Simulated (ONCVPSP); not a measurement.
# An ONCV potential for copper, from input to tests

Aim: build the potential from the settings below, then test how well it stands in for the atom: other configurations, scattering, ghost states and the plane-wave cutoff that it needs.

The numbers are computed with ONCVPSP 4.0.1.1 (patched build) (PBE, scalar-relativistic, spin-unpolarised reference atom).

**1. Settings**

The settings as typed:

```json
{
 "element": "copper (Cu, Z = 29)",
 "type": "optimised norm-conserving Vanderbilt (ONCV)",
 "frozen core": "[Ar]",
 "valence charge": "11",
 "reference configuration": "3d10 4s0.5 4p0.5",
 "partial waves": "4s: rc 2.10 bohr, ncon 3, nbas 8, qcut 3 1/bohr, 2 projectors, debl 3.3 Ha; 4p: rc 2.90 bohr, ncon 3, nbas 7, qcut 2.6 1/bohr, 2 projectors, debl 2.9 Ha; 3d: rc 0.80 bohr, ncon 4, nbas 8, qcut 13.9 1/bohr, local",
 "local potential": "the d channel",
 "core correction": "not asked for"
}
```

An earlier all-electron run gives the scale for the radii.

All-electron outer shells of the reference configuration (PBE, scalar-relativistic, ld1.x):

```json
{"shell": "3s", "level (eV)": "-115.85", "outermost node (bohr)": "0.29", "outermost maximum (bohr)": "0.61"}
{"shell": "3p", "level (eV)": "-73.30", "outermost node (bohr)": "0.26", "outermost maximum (bohr)": "0.62"}
{"shell": "3d", "level (eV)": "-6.18", "outermost node (bohr)": "–", "outermost maximum (bohr)": "0.60"}
{"shell": "4s", "level (eV)": "-5.42", "outermost node (bohr)": "0.89", "outermost maximum (bohr)": "2.24"}
{"shell": "4p", "level (eV)": "-1.27", "outermost node (bohr)": "0.97", "outermost maximum (bohr)": "3.47"}
```

**2. Generation**

Cu.dat reads:

```
# ATOM AND REFERENCE CONFIGURATION
# atsym  z   nc   nv     iexc    psfile
  Cu 29.00    5    3        4      upf
#
#   n    l    f
    1    0    2.00
    2    0    2.00
    2    1    6.00
    3    0    2.00
    3    1    6.00
    3    2   10.00
    4    0    0.50
    4    1    0.50
#
# PSEUDOPOTENTIAL AND OPTIMIZATION
# lmax
    2
#
#   l,   rc,      ep,       ncon, nbas, qcut
    0    2.10    0.00    3    8    3.00
    1    2.90    0.00    3    7    2.60
    2    0.80    0.00    4    8   13.90
#
# LOCAL POTENTIAL
# lloc, lpopt,  rc(5),   dvloc0
    2    5    0.80    0.00
#
# VANDERBILT-KLEINMAN-BYLANDER PROJECTORs
# l, nproj, debl
    0    2    3.30
    1    2    2.90
    2    0    1.40
#
# MODEL CORE CHARGE
# icmod, fcfact, rcfact
    0    0.00    0.00
#
# LOG DERIVATIVE ANALYSIS
# epsh1, epsh2, depsh
   -2.00    5.00    0.02
#
# OUTPUT GRID
# rlmax, drl
    6.00    0.01
#
# TEST CONFIGURATIONS
# ncnf
    4
# nvcnf
#   n    l    f
    3
    3    2   10.00
    4    0    1.00
    4    1    0.00
#
    3
    3    2   10.00
    4    0    0.00
    4    1    0.00
#
    3
    3    2    9.00
    4    0    0.00
    4    1    0.00
#
    3
    3    2   10.00
    4    0    0.50
    4    1    0.00
#
```

Command:

```
$ oncvpsp.x < Cu.dat > Cu.out
```

The output, Cu.out (without the consistency checks and plot data):

```text
ONCVPSP  (Optimized Norm-Conservinng Vanderbilt PSeudopotential)
scalar-relativistic version 4.0.1.1, modified

#   n    l    f        energy (Ha)
    1    0    2.00    -3.2531653E+02
    2    0    2.00    -3.9084380E+01
    2    1    6.00    -3.3737658E+01
    3    0    2.00    -4.2573495E+00
    3    1    6.00    -2.6936304E+00
    3    2   10.00    -2.2711119E-01
    4    0    0.50    -1.9908346E-01
    4    1    0.50    -4.6691018E-02

Reference configufation results
  iterations    34
  all-electron total energy (Ha)   -1.65477534D+03

Begin loop to  construct optimized pseudo wave functions
and semi-local pseudopoentials for all angular momenta

   Wellstate for l =  0  n =  6
     eigenvalue =   3.1009
     asymptotic potential =   3.6009
     half-point radius =  3.4211

Calculating optimized projector #   1

 for l=   0

    Fraction of norm inside rc  0.283911
    Optimizing pswf for qcut=   3.00 a_B^-1,  ecut=   4.51 Ha
    Residual kinetic energy error=  8.62D-04 Ha

    Energy error per electron        Cutoff
         Ha          eV             Ha
         0.01000     0.27211        2.43
         0.00100     0.02721        4.38
         0.00010     0.00272       29.81
         0.00001     0.00027       58.22

Calculating optimized projector #   2

 for l=   0

    Fraction of norm inside rc  0.147049
    Optimizing pswf for qcut=   3.00 a_B^-1,  ecut=   4.51 Ha
    Residual kinetic energy error=  1.78D-01 Ha

    Energy error per electron        Cutoff
         Ha          eV             Ha
         0.01000     0.27211       14.41
         0.00100     0.02721       54.16
         0.00010     0.00272       81.62

   Wellstate for l =  1  n =  7
     eigenvalue =   2.8533
     asymptotic potential =   3.3533
     half-point radius =  4.9584

Calculating optimized projector #   1

 for l=   1

    Fraction of norm inside rc  0.200882
    Optimizing pswf for qcut=   2.61 a_B^-1,  ecut=   3.40 Ha
    Residual kinetic energy error=  1.55D-05 Ha

    Energy error per electron        Cutoff
         Ha          eV             Ha
         0.01000     0.27211        0.69
         0.00100     0.02721        1.29
         0.00010     0.00272        1.85
         0.00001     0.00027        5.28

Calculating optimized projector #   2

 for l=   1

    Fraction of norm inside rc  0.211573
    Optimizing pswf for qcut=   2.61 a_B^-1,  ecut=   3.40 Ha
    Residual kinetic energy error=  1.06D-01 Ha

    Energy error per electron        Cutoff
         Ha          eV             Ha
         0.01000     0.27211        5.45
         0.00100     0.02721       13.10
         0.00010     0.00272       27.52
         0.00001     0.00027       54.99

Calculating optimized projector #   1

 for l=   2

    Fraction of norm inside rc  0.453397
    Optimizing pswf for qcut=  13.91 a_B^-1,  ecut=  96.80 Ha
    Residual kinetic energy error=  3.82D-03 Ha

    Energy error per electron        Cutoff
         Ha          eV             Ha
         0.01000     0.27211       88.07
         0.00100     0.02721      214.38
         0.00010     0.00272      368.21
         0.00001     0.00027      589.04

Construct Vanderbilt / Kleinmman-Bylander projectors

B matrix Hermiticity error, ll=   0
   1   2   -1.3943E-04

  Orthonormal projector coefficients  1.9560E+01  1.8083E+00

B matrix Hermiticity error, ll=   1
   1   2    2.7667E-05

  Orthonormal projector coefficients  8.5657E+00  4.1321E-01

Pseudoatom total energy  -49.442991

Diagnostic tests using Vanderbilt-Kleinman-Bylander pseudopotentials
  1 or more projectors used as specified by nproj input data

   l    rcore       rmatch      e in        delta e   norm test  slope test

   0   2.1058055   2.1697423  -0.1990835   0.0000426   1.0001154   0.9963851
   0   2.1058055   2.1697423   3.1009165   0.0007274   0.9999544   0.9999544

   1   2.9087689   2.9970854  -0.0466910   0.0000048   1.0000569   0.9996184
   1   2.9087689   2.9970854   2.8533090   0.0001831   1.0001126   1.0001126

   2   0.8037914   0.8281963  -0.2271112   0.0000231   1.0000125   0.9999898

 Testing for bound ghosts
   n   l    E NL Schr. Eq   E Basis Diag.   E Cutoff

       0                       -8.257059     58.72  WARNING - GHOST(-)
   1   0       -0.199041       -0.189986     58.72

       1                       -3.431762     26.05  WARNING - GHOST(-)
   2   1       -0.046686       -0.034778     26.05

 Testing for highly-localized positive-energy ghosts
       l    <radius>/rc     E Basis Diag.   E Cutoff

       0        0.820022        4.817558     58.72  WARNING - GHOST(+)

Test configuration 0

   n   l     f        eae           eps        diff
   1   0  2.0000 -325.31653246
   2   0  2.0000  -39.08438029
   2   1  6.0000  -33.73765802
   3   0  2.0000   -4.25734952
   3   1  6.0000   -2.69363044
   3   2 10.0000   -0.22711119   -0.22708805    2.31D-05
   4   0  0.5000   -0.19908346   -0.19904086    4.26D-05
   4   1  0.5000   -0.04669102   -0.04668618    4.84D-06

    Total energies and differences
      AE_ref= -1.65477534D+03  AE_tst= -1.65477534D+03  dif=  0.00D+00
      PS_ref= -4.94429906D+01  PS_tst= -4.94429906D+01  dif= -2.06D-13
      PSP excitation error=  2.06D-13

Test configuration 1

   n   l     f        eae           eps        diff
   1   0  2.0000 -325.27451999
   2   0  2.0000  -39.04522397
   2   1  6.0000  -33.69828223
   3   0  2.0000   -4.21529237
   3   1  6.0000   -2.65123870
   3   2 10.0000   -0.18516466   -0.18553207   -3.67D-04
   4   0  1.0000   -0.16941097   -0.16941541   -4.45D-06

    Total energies and differences
      AE_ref= -1.65477534D+03  AE_tst= -1.65484922D+03  dif= -7.39D-02
      PS_ref= -4.94429906D+01  PS_tst= -4.95168563D+01  dif= -7.39D-02
      PSP excitation error= -1.51D-05

Test configuration 2

   n   l     f        eae           eps        diff
   1   0  2.0000 -325.59186900
   2   0  2.0000  -39.35290449
   2   1  6.0000  -34.00678728
   3   0  2.0000   -4.53200588
   3   1  6.0000   -2.96913099
   3   2 10.0000   -0.50194273   -0.50060647    1.34D-03

    Total energies and differences
      AE_ref= -1.65477534D+03  AE_tst= -1.65454971D+03  dif=  2.26D-01
      PS_ref= -4.94429906D+01  PS_tst= -4.92174419D+01  dif=  2.26D-01
      PSP excitation error=  8.37D-05

Test configuration 3

psatom: WARNING lschvkbb convergence error n,l,iter=   2   1   4
ea(ii),et,emin,emax -5.112568E-02 -5.623824E-02 -5.623824E-02 -5.623824E-02
run_config: WARNING for fully non-local PS atom, stg. 1
 WARNING no output for configuration 4

Test configuration 4

   n   l     f        eae           eps        diff
   1   0  2.0000 -325.42463590
   2   0  2.0000  -39.19106666
   2   1  6.0000  -33.84449351
   3   0  2.0000   -4.36527124
   3   1  6.0000   -2.80180085
   3   2 10.0000   -0.33555824   -0.33531118    2.47D-04
   4   0  0.5000   -0.29759291   -0.29757896    1.40D-05

    Total energies and differences
      AE_ref= -1.65477534D+03  AE_tst= -1.65473295D+03  dif=  4.24D-02
      PS_ref= -4.94429906D+01  PS_tst= -4.94006169D+01  dif=  4.24D-02
      PSP excitation error=  2.11D-05
```

It took 4.6 s on 1 thread of Neoverse-N1, shared host.

Partial waves on a coarse radial grid (AE all-electron, PS pseudo):

| r (bohr) | 4p AE | 4p PS | 4s AE | 4s PS |
| --- | --- | --- | --- | --- |
| 0.145 | 0.0781 | 0.0028 | 0.1537 | 0.0224 |
| 0.290 | -0.0312 | 0.0110 | -0.0173 | 0.0485 |
| 0.435 | -0.1220 | 0.0245 | -0.2229 | 0.0801 |
| 0.580 | -0.1381 | 0.0427 | -0.2523 | 0.1174 |
| 0.725 | -0.1036 | 0.0651 | -0.1595 | 0.1608 |
| 0.870 | -0.0458 | 0.0910 | -0.0179 | 0.2116 |
| 1.015 | 0.0187 | 0.1199 | 0.1289 | 0.2693 |
| 1.160 | 0.0819 | 0.1509 | 0.2610 | 0.3310 |
| 1.305 | 0.1403 | 0.1833 | 0.3712 | 0.3926 |
| 1.450 | 0.1927 | 0.2161 | 0.4585 | 0.4516 |
| 1.595 | 0.2388 | 0.2484 | 0.5246 | 0.5074 |
| 1.740 | 0.2788 | 0.2794 | 0.5722 | 0.5583 |
| 1.885 | 0.3133 | 0.3087 | 0.6040 | 0.5986 |
| 2.030 | 0.3427 | 0.3359 | 0.6227 | 0.6223 |
| 2.175 | 0.3675 | 0.3608 | 0.6307 | 0.6306 |
| 2.320 | 0.3882 | 0.3830 | 0.6301 | 0.6300 |
| 2.465 | 0.4053 | 0.4021 | 0.6226 | 0.6226 |
| 2.610 | 0.4191 | 0.4178 | 0.6098 | 0.6098 |
| 2.755 | 0.4299 | 0.4297 | 0.5929 | 0.5929 |
| 2.900 | 0.4382 | 0.4382 | 0.5729 | 0.5729 |
| 3.045 | 0.4442 | 0.4442 | 0.5507 | 0.5507 |
| 3.190 | 0.4482 | 0.4482 | 0.5270 | 0.5270 |
| 3.335 | 0.4504 | 0.4503 | 0.5025 | 0.5025 |
| 3.480 | 0.4509 | 0.4509 | 0.4774 | 0.4774 |
| 3.625 | 0.4501 | 0.4501 | 0.4523 | 0.4523 |
| 3.770 | 0.4481 | 0.4481 | 0.4274 | 0.4274 |

**3. The configuration tests of the same run**

1 test gave no usable energy difference (3d9 4s0 4p0).

The tests as a table, with energies relative to 3d10 4s0.5 4p0.5.

| valence configuration | charge | ΔE all-electron (eV) | error AE − PS (meV) |
| --- | --- | --- | --- |
| 3d10 4s1 4p0 | 0 | -2.010 | -0.4 |
| 3d10 4s0 4p0 | +1 | 6.140 | +2.3 |
| 3d10 4s0.5 4p0 | +0.5 | 1.154 | +0.6 |

**4. Does it scatter like the atom?**

Taken from the files of the generation run. The phase is arctan(r·R′/R) of the radial function R, unwrapped, with energies in Ha. A pole is an energy at which the radial function vanishes at the test radius. The pseudo phase is shifted by a multiple of π to meet the all-electron one at the reference energy. Levels narrower than the energy grid can be missing from the poles. The last column is the largest difference on the grid between −0.5 and +0.5 Ha.

```tsv
channel	radius (bohr)	reference (Ha)	poles AE	poles PS	window around the reference with phases within 0.05 rad (Ha)	largest difference near zero (rad)
s	2.13	-0.20	1.46	1.45, 4.94	below 3.7	0.001
p	2.94	-0.05	0.70, 3.60	0.69, 3.56	below 1.5	0.002
d	0.81	-0.23	4.36	4.88	the whole range	0.001
```

Phases (rad) along the scan:

| E (Ha) | p AE | p PS | d AE | d PS |
| --- | --- | --- | --- | --- |
| -1.98 | 1.355 | 1.354 | -0.228 | -0.211 |
| -1.62 | 1.324 | 1.323 | -0.414 | -0.403 |
| -1.26 | 1.275 | 1.274 | -0.587 | -0.582 |
| -0.90 | 1.188 | 1.186 | -0.741 | -0.739 |
| -0.54 | 0.974 | 0.972 | -0.874 | -0.873 |
| -0.18 | 0.042 | 0.041 | -0.985 | -0.985 |
| 0.18 | -1.202 | -1.203 | -1.079 | -1.078 |
| 0.54 | -1.500 | -1.503 | -1.157 | -1.156 |
| 0.90 | -1.645 | -1.652 | -1.224 | -1.221 |
| 1.26 | -1.805 | -1.822 | -1.281 | -1.276 |
| 1.62 | -2.267 | -2.348 | -1.331 | -1.323 |
| 1.98 | -3.994 | -4.045 | -1.374 | -1.364 |
| 2.34 | -4.454 | -4.458 | -1.412 | -1.400 |
| 2.70 | -4.582 | -4.582 | -1.446 | -1.432 |
| 3.06 | -4.647 | -4.648 | -1.477 | -1.460 |
| 3.42 | -4.692 | -4.695 | -1.506 | -1.486 |
| 3.78 | -4.731 | -4.741 | -1.532 | -1.510 |
| 4.14 | -4.771 | -4.802 | -1.557 | -1.531 |
| 4.50 | -4.823 | -4.953 | -1.580 | -1.551 |
| 4.86 | -4.915 | -6.831 | -1.602 | -1.570 |

**5. Convergence and ghost test**

Read off the output, the cutoffs (Ha) at which the residual kinetic energy of the hardest occupied pseudo-wave falls to 1 and 0.1 mHa per electron: 214 Ha and 368 Ha.

The program's own ghost test: GHOST(-) flagged for s at -224.7 eV, p at -93.4 eV; GHOST(+) flagged for s at 131.1 eV.

Cutoff (Ha) at which the first wave of each channel reaches a given error (Ha per electron):

| error | s | p | d |
| --- | --- | --- | --- |
| 1.0e-02 | 2.4 | 0.7 | 88.1 |
| 3.2e-03 | 3.5 | 1.0 | 99.3 |
| 1.0e-03 | 4.4 | 1.3 | 214.4 |
| 3.2e-04 | 9.0 | 1.6 | 335.6 |
| 1.0e-04 | 29.8 | 1.9 | 368.2 |
| 3.2e-05 | 43.0 | 2.5 | 405.6 |
| 1.0e-05 | 58.2 | 5.3 | 589.0 |

**6. Summary of results**

```
                                                quantity                                         value
  cutoffs for 1 and 0.1 mHa per electron, occupied waves                             214 Ha and 368 Ha
                                            bound ghosts               s at -224.69 eV, p at -93.38 eV
                                          GHOST(+) flags                                   s at 131 eV
                            largest test error (AE − PS)  +2.3 meV, for 3d10 4s0 4p0 (1 test unsolved)
largest phase difference near zero energy, channels read                                     0.002 rad
```

It has a bound ghost (s, p), a state that the atom doesn't have, and that rules the file out. By total energies transferability is very good where solved: the largest error is 2.3 meV on 6.1 eV, for 3d10 4s0 4p0. Atomic tests can pass in spite of a ghost, since they solve only for the levels asked. Of the tests 1 gave no usable energy difference, which is a warning in itself. It counts as very hard, with 214 Ha needed at the looser tolerance. At the looser tolerance the 3d wave is the slowest; 4s needs 4 Ha. Near zero energy the phases of the channels with partial waves agree within 0.002 rad. The program also flags highly localised states, GHOST(+) (s). These are tests on the free atom; a crystal test is still owed.
